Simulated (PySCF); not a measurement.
**IF (iodine monofluoride) at r2SCAN/def2-TZVP (core potential)**

What is the vertical singlet–triplet gap of IF (iodine monofluoride) at r2SCAN/def2-TZVP (core potential)? 

The results are computed with PySCF 2.14.0.

5 further runs of the same task are left out: 5 set aside as unsound or not needed. Runs told in other sessions of the task aren't counted.

### Step 1. Starting point

IF: 2 atoms, total charge 0, spin state singlet. As SMILES, `FI`. The bond length is the measured one.

Bond lengths: F1–I2 1.910 Å.

### Step 2. The energy at r2SCAN/def2-TZVP (core potential)

The input, input.py:

```python
from pyscf import gto, dft

system = gto.M(
    atom='''
F        0.000000       0.000000       0.000000
I        0.000000       0.000000       1.909759
''',
    spin=0,
    verbose=3,
    charge=0,
    basis='def2-tzvp',
    ecp={'I': 'def2-svp'},
    max_memory=1860,
)

calc0 = dft.RKS(system, xc='r2scan')
calc0.conv_tol = 1e-10
calc0.grids.level = 5
calc0.kernel()
if not calc0.converged:
    calc0 = calc0.newton().run(calc0.mo_coeff, calc0.mo_occ)

etot = calc0.e_tot
print('Final energy', etot)
```

Started as:

```sh
$ OMP_NUM_THREADS=1 python input.py
```

Output:

```text
converged SCF energy = -397.630789372262
Final energy -397.63078937226237
```

It took 11 s on 1 thread of Arm Neoverse V2, shared host; peak memory 0.42 GiB.

### Step 3. The triplet at the same level

The input, calc.py:

```python
from pyscf import gto, dft

mol = gto.M(
    atom='F 0.000000 0.000000 0.000000; I 0.000000 0.000000 1.909759',
    basis='def2-tzvp',
    verbose=4,
    max_memory=1860,
    ecp={'I': 'def2-svp'},
    spin=2,
)

ks = dft.UKS(mol, xc='r2scan')
ks.conv_tol = 1e-10
ks.grids.level = 5
ks.kernel()
if not ks.converged:
    ks = ks.newton().run(ks.mo_coeff, ks.mo_occ)

e_final = ks.e_tot
print(f'total energy: {e_final:.8f} hartree')
```

Started as:

```sh
$ OMP_NUM_THREADS=1 python calc.py
```

Output:

```text
PySCF version 2.14.0

[INPUT] num. atoms = 2
[INPUT] num. electrons = 34
[INPUT] charge = 0
[INPUT] spin (= nelec alpha-beta = 2S) = 2
[INPUT] symmetry False subgroup None
[INPUT] Mole.unit = angstrom
[INPUT] Symbol           X                Y                Z      unit          X                Y                Z       unit  Magmom
[INPUT]  1 F      0.000000000000   0.000000000000   0.000000000000 AA    0.000000000000   0.000000000000   0.000000000000 Bohr   0.0
[INPUT]  2 I      0.000000000000   0.000000000000   1.909759000000 AA    0.000000000000   0.000000000000   3.608921473923 Bohr   0.0

nuclear repulsion = 62.3454961893098
number of shells = 27
number of NR pGTOs = 141
number of NR cGTOs = 81
basis = def2-tzvp
ecp = {'I': 'def2-svp'}

[... 38 lines left out ...]
[... the frontier-level lines of each cycle are left out ...]
[... 15 lines left out ...]
[... 11 lines left out ...]
[... 11 lines left out ...]
[... 11 lines left out ...]
[... 5 lines left out ...]

cycle= 11 E= -397.559396768943  delta_E= -3.78e-09  |g|= 1.51e-05  |ddm|= 0.000122


cycle= 12 E= -397.559396769089  delta_E= -1.46e-10  |g|= 5.13e-06  |ddm|= 3.54e-05


cycle= 13 E= -397.559396769145  delta_E= -5.58e-11  |g|= 3.45e-06  |ddm|= 3.15e-05


Extra cycle  E= -397.559396769189  delta_E= -4.43e-11  |g|= 4.45e-06  |ddm|= 2.98e-05
converged SCF energy = -397.559396769189  <S^2> = 2.0058191  2S+1 = 3.0038769
total energy: -397.55939677 hartree
```

Wall time 24 s (1 thread of Arm Neoverse V2, shared host); peak memory 0.42 GiB.

### Step 4. What came out

At r2SCAN/def2-TZVP (core potential):

| quantity | value |
| --- | --- |
| singlet: total energy | -397.63079 Eh |
| singlet: dipole moment | 1.81 D |
| singlet: HOMO energy | -7.11 eV |
| singlet: LUMO energy | -4.39 eV |
| singlet: HOMO–LUMO gap | 2.72 eV |
| triplet: total energy | -397.55940 Eh |
| triplet: dipole moment | 1.73 D |
| triplet: HOMO energy (highest over α and β) | -5.14 eV |
| triplet: ⟨S²⟩ | 2.006 |
| vertical energy of the triplet above the singlet | 1.943 eV |

In words: At this shape the triplet lies 1.94 eV (45 kcal/mol) above the singlet.
